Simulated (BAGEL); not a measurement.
# B3LYP/6-31G(d) (density fitting with cc-pvqz-jkfit, spherical functions) run of B3N3H6 (borazine)

Aim: the energy change on altering one bond length of B3N3H6 (borazine) at B3LYP/6-31G* (density fitting with cc-pvqz-jkfit, spherical functions), from 2 runs. 

Program for the calculation: BAGEL 1.2.2.

6 further runs of the same task are left out: 5 that didn't finish, 1 set aside as unsound or not needed.

## (1) The structure to begin with

B3N3H6: 12 atoms, total charge 0, spin state singlet. SMILES: `B1NBNBN1`. The shape is that of a PBE0-D4/def2-TZVP optimisation. This is one conformer, not always the lowest.

Bond lengths: B1–N2 1.425 Å, N2–B3 1.425 Å, B3–N4 1.425 Å, N4–B5 1.425 Å, B1–N6 1.425 Å, B5–N6 1.425 Å, B1–H7 1.197 Å, N2–H8 1.006 Å, B3–H9 1.197 Å, N4–H10 1.006 Å, B5–H11 1.197 Å, N6–H12 1.006 Å. Some angles: B1–N2–B3 122.9°, N2–B1–N6 117.1°, N2–B3–N4 117.1°, B3–N4–B5 122.9°, N4–B5–N6 117.1°, B1–N6–B5 122.9°, B1–N2–H8 118.6°, B3–N2–H8 118.6°, N2–B1–H7 121.4°, N6–B1–H7 121.4°.

## (2) The energy at B3LYP/6-31G(d) (density fitting with cc-pvqz-jkfit, spherical functions)

File dft.json:

```json
{ "bagel": [

{
  "title": "molecule",
  "basis": "6-31gs.json",
  "df_basis": "cc-pvqz-jkfit",
  "angstrom": "true",
  "geometry": [
    { "atom": "B", "xyz": [      -0.725600,      -1.223220,       0.253660 ] },
    { "atom": "N", "xyz": [       0.524170,      -0.956610,       0.883320 ] },
    { "atom": "B", "xyz": [       1.265120,       0.238610,       0.655490 ] },
    { "atom": "N", "xyz": [       0.704960,       1.188460,      -0.246430 ] },
    { "atom": "B", "xyz": [      -0.539530,       0.984630,      -0.909140 ] },
    { "atom": "N", "xyz": [      -1.229160,      -0.231820,      -0.636840 ] },
    { "atom": "H", "xyz": [      -1.326890,      -2.236960,       0.463830 ] },
    { "atom": "H", "xyz": [       0.899850,      -1.642240,       1.516360 ] },
    { "atom": "H", "xyz": [       2.313570,       0.436330,       1.198680 ] },
    { "atom": "H", "xyz": [       1.210210,       2.040210,      -0.423070 ] },
    { "atom": "H", "xyz": [      -0.986620,       1.800580,      -1.662600 ] },
    { "atom": "H", "xyz": [      -2.110080,      -0.397960,      -1.093280 ] }
  ]
},

{ "title": "ks", "xc_func": "b3lyp" },

{ "title": "print", "file": "orbitals.molden", "orbitals": "true" }

]}
```

The basis set 6-31G* is read from a file made from the Basis Set Exchange's data (not shown).

On the command line:

```
$ BAGEL_NUM_THREADS=1 BAGEL dft.json > dft.out
```

Log:

```text
* using 1 threads per process

  ===============================================================
  ===============================================================

  *** Geometry ***

  { "atom" : "B", "xyz" : [     -1.371185,     -2.311551,      0.479348 ] },
  { "atom" : "N", "xyz" : [      0.990538,     -1.807731,      1.669233 ] },
  { "atom" : "B", "xyz" : [      2.390730,      0.450908,      1.238697 ] },
  { "atom" : "N", "xyz" : [      1.332181,      2.245864,     -0.465685 ] },
  { "atom" : "B", "xyz" : [     -1.019564,      1.860681,     -1.718026 ] },
  { "atom" : "N", "xyz" : [     -2.322776,     -0.438076,     -1.203453 ] },
  { "atom" : "H", "xyz" : [     -2.507459,     -4.227242,      0.876512 ] },
  { "atom" : "H", "xyz" : [      1.700470,     -3.103384,      2.865505 ] },
  { "atom" : "H", "xyz" : [      4.372014,      0.824544,      2.265177 ] },
  { "atom" : "H", "xyz" : [      2.286965,      3.855438,     -0.799486 ] },
  { "atom" : "H", "xyz" : [     -1.864442,      3.402603,     -3.141859 ] },
  { "atom" : "H", "xyz" : [     -3.987473,     -0.752035,     -2.066000 ] },

  Number of auxiliary basis functions:      942

  Since a DF basis is specified, we compute 2- and 3-index integrals:
    o Being stored without compression. Storage requirement is 0.069 GB

  Number of basis functions:       96
  Number of electrons      :       42

    * METHOD: MOLECULE                             0.59

  *** Kohn-Sham DFT ***

    * Removing 25952 points whose weight is below 1.00e-10
    * Grid points: 152920

  === Nuclear Repulsion ===
   198.4917023240

       - DIIS with orbital gradients will be used.

  === KS iteration (b3lyp / 6-31gs.json) ===
      0       -209.23008389          0.12478168           0.41
      1       -203.73704921          0.11517355           0.38
      2       -214.97257311          0.13528934           0.38
      3       -240.32258046          0.05920329           0.39
      4       -240.97286122          0.05452758           0.38
      5       -241.07805511          0.05349584           0.39
      6       -240.97877657          0.05430262           0.39
      7       -242.51412513          0.01729001           0.39
      8       -242.66465936          0.00133838           0.39
      9       -242.66566607          0.00031017           0.39
     10       -242.66572078          0.00005112           0.39
     11       -242.66572137          0.00004407           0.40
     12       -242.66572238          0.00000688           0.39
     13       -242.66572241          0.00000077           0.39
     14       -242.66572241          0.00000025           0.39
     15       -242.66572241          0.00000006           0.39
     16       -242.66572241          0.00000001           0.39
     17       -242.66572241          0.00000001           0.39
    * SCF iteration converged.

    * Permanent dipole moment:
           (    0.000008,    -0.000021,     0.000029) a.u.

    * METHOD: KS                                   7.73

    * METHOD: PRINT                                0.01

  ===============================================================
```

It took 8.7 s on 1 thread of AMD EPYC 9R45 (Zen 5), shared host; peak memory 0.68 GiB.

## (3) The distorted shape, same level

File input.json:

```json
{ "bagel" : [

{
  "title" : "molecule",
  "basis" : "6-31gs.json",
  "df_basis" : "cc-pvqz-jkfit",
  "angstrom" : true,
  "geometry" : [
    { "atom" : "B", "xyz" : [   -0.424937,   -0.716319,    0.148569 ] },
    { "atom" : "N", "xyz" : [    0.824833,   -0.449709,    0.778229 ] },
    { "atom" : "B", "xyz" : [    1.565783,    0.745511,    0.550399 ] },
    { "atom" : "N", "xyz" : [    1.005623,    1.695361,   -0.351521 ] },
    { "atom" : "B", "xyz" : [   -0.238867,    1.491531,   -1.014231 ] },
    { "atom" : "N", "xyz" : [   -0.928497,    0.275081,   -0.741931 ] },
    { "atom" : "H", "xyz" : [   -1.326890,   -2.236960,    0.463830 ] },
    { "atom" : "H", "xyz" : [    1.200513,   -1.135339,    1.411269 ] },
    { "atom" : "H", "xyz" : [    2.614233,    0.943231,    1.093589 ] },
    { "atom" : "H", "xyz" : [    1.510873,    2.547111,   -0.528161 ] },
    { "atom" : "H", "xyz" : [   -0.685957,    2.307481,   -1.767691 ] },
    { "atom" : "H", "xyz" : [   -1.809417,    0.108941,   -1.198371 ] }
  ]
},
{ "title" : "ks", "xc_func" : "b3lyp" },
{ "title" : "print", "file" : "orbitals.molden", "orbitals" : true }

]}
```

The basis set 6-31G* is read from a file made from the Basis Set Exchange's data (not shown).

On the command line:

```
$ BAGEL_NUM_THREADS=1 BAGEL input.json > input.out
```

Log:

```text
* using 1 threads per process

  ===============================================================
  ===============================================================

  *** Geometry ***

  { "atom" : "B", "xyz" : [     -0.803015,     -1.353647,      0.280755 ] },
  { "atom" : "N", "xyz" : [      1.558708,     -0.849827,      1.470640 ] },
  { "atom" : "B", "xyz" : [      2.958901,      1.408812,      1.040103 ] },
  { "atom" : "N", "xyz" : [      1.900352,      3.203768,     -0.664278 ] },
  { "atom" : "B", "xyz" : [     -0.451393,      2.818585,     -1.916619 ] },
  { "atom" : "N", "xyz" : [     -1.754605,      0.519828,     -1.402046 ] },
  { "atom" : "H", "xyz" : [     -2.507459,     -4.227242,      0.876512 ] },
  { "atom" : "H", "xyz" : [      2.268641,     -2.145480,      2.666912 ] },
  { "atom" : "H", "xyz" : [      4.940184,      1.782448,      2.066584 ] },
  { "atom" : "H", "xyz" : [      2.855136,      4.813342,     -0.998080 ] },
  { "atom" : "H", "xyz" : [     -1.296271,      4.360507,     -3.340452 ] },
  { "atom" : "H", "xyz" : [     -3.419303,      0.205869,     -2.264593 ] },

  Number of auxiliary basis functions:      942

  Since a DF basis is specified, we compute 2- and 3-index integrals:
    o Being stored without compression. Storage requirement is 0.069 GB

  Number of basis functions:       96
  Number of electrons      :       42

    * METHOD: MOLECULE                             0.60

  *** Kohn-Sham DFT ***

    * Removing 25335 points whose weight is below 1.00e-10
    * Grid points: 153537

  === Nuclear Repulsion ===
   196.7424937762

       - DIIS with orbital gradients will be used.

  === KS iteration (b3lyp / 6-31gs.json) ===
      0       -209.31363419          0.12450680           0.42
      1       -203.62459641          0.11357375           0.39
      2       -215.03518192          0.13498745           0.39
      3       -239.06648686          0.06440930           0.39
      4       -240.40268109          0.06086053           0.39
      5       -240.59084491          0.05869552           0.40
      6       -240.54648488          0.05888843           0.40
      7       -242.03038115          0.02865378           0.39
      8       -242.56884335          0.00759434           0.39
      9       -242.59481928          0.00275397           0.39
     10       -242.59813343          0.00123602           0.40
     11       -242.59886182          0.00042365           0.39
     12       -242.59897356          0.00005060           0.39
     13       -242.59897540          0.00001316           0.39
     14       -242.59897553          0.00000462           0.38
     15       -242.59897554          0.00000091           0.38
     16       -242.59897554          0.00000040           0.38
     17       -242.59897554          0.00000013           0.38
     18       -242.59897554          0.00000003           0.38
     19       -242.59897554          0.00000001           0.39
    * SCF iteration converged.

    * Permanent dipole moment:
           (   -0.258145,    -0.435248,     0.090267) a.u.

    * METHOD: KS                                   8.52

    * METHOD: PRINT                                0.01

  ===============================================================
```

Wall time 9.3 s (1 thread of AMD EPYC 9R45 (Zen 5), shared host); peak memory 0.69 GiB.

## (4) What came out

Level: B3LYP/6-31G* (density fitting with cc-pvqz-jkfit, spherical functions).

| quantity | value |
| --- | --- |
| first shape: total energy | -242.66572 Eh |
| first shape: dipole moment | 0.00 D |
| first shape: HOMO energy | -7.52 eV |
| first shape: LUMO energy | 0.71 eV |
| first shape: HOMO–LUMO gap | 8.23 eV |
| distorted shape: total energy | -242.59898 Eh |
| distorted shape: dipole moment | 1.31 D |
| distorted shape: HOMO energy | -7.36 eV |
| distorted shape: LUMO energy | 0.46 eV |
| distorted shape: HOMO–LUMO gap | 7.82 eV |
| energy change with the B1–H7 bond stretched from 1.197 to 1.796 Å | 1.816 eV |

What this shows: With the B1–H7 bond stretched from 1.197 to 1.796 Å the energy rises by 1.82 eV (42 kcal/mol). The first shape isn't relaxed at this level, so the change isn't measured from a minimum.
